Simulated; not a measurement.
C2H4BN, SMILES CBC#N: vertical energies of changing the electron count, run with the DFT code, driven from Python.

Contents of `c2h4bn.xyz`:
```text
8

C    -0.67030    0.67110   -0.25170
B    -0.01550   -0.51900    0.44310
C     1.38350   -0.91530    0.03600
N     2.56700   -1.20810   -0.25100
H    -0.78740    0.52130   -1.37260
H    -1.73910    0.86440    0.15090
H    -0.10070    1.64000   -0.08050
H    -0.54520   -1.11150    1.27000
```

`ip_c2h4bn.py`
```python
"""Removing and adding an electron on C2H4BN at fixed geometry."""

import dft as az


def energy_of(molecule, charge=0, unpaired=0):
    calc = molecule.calculation().basis(gaussian="def2-SVPD").functional("PBE")
    if charge:
        calc = calc.charge(charge)
    if unpaired:
        calc = calc.spin("collinear", total=unpaired)
    report = calc.run(threads=1, pin="off").report
    if report["published_state_doubts"]:
        print("  doubts:", report["published_state_doubts"])
    return report["free_energy_ev"]

mol = az.Crystal.molecule_from_extxyz("c2h4bn.xyz")

# total-energy differences at one geometry
parent = energy_of(mol, 0, 0)
cation = energy_of(mol, 1, 1)
print(f"E(N)   = {parent:.5f} eV")
print(f"E(N-1) = {cation:.5f} eV  (1 unpaired)")
print(f"vertical ionisation energy {cation - parent:.3f} eV")
anion = energy_of(mol, -1, 1)
print(f"E(N+1) = {anion:.5f} eV  (1 unpaired)")
print(f"vertical electron affinity {parent - anion:.3f} eV" + ("" if anion < parent else " (unbound in this basis)"))
print(f"fundamental gap IP - EA = {cation + anion - 2 * parent:.3f} eV")
```

What does it cost to change the electron count at this fixed geometry?

At this unrelaxed geometry removing an electron costs 11.23 eV and adding one releases 1.00 eV.

What the script printed:

```console
$ python ip_c2h4bn.py
E(N)   = -4295.57793 eV
E(N-1) = -4284.34941 eV  (1 unpaired)
vertical ionisation energy 11.229 eV
E(N+1) = -4296.58077 eV  (1 unpaired)
vertical electron affinity 1.003 eV
fundamental gap IP - EA = 10.226 eV
```

Notes:
- The settings weren't tested for convergence.
- The geometry is a force-field or estimated start, not a minimum of this method, and the basis set is short of its limit. All parts are taken at fixed geometry, without zero-point energy. At an unrelaxed start these energies can be a whole eV from those at the minimum, and a small affinity can change sign.
- Hardware and time: 12 s on 1 thread of Arm Neoverse V2, on a shared host, peak memory 0.25 GiB.

(Lines on the test bed's own set-up are left out of the output.)
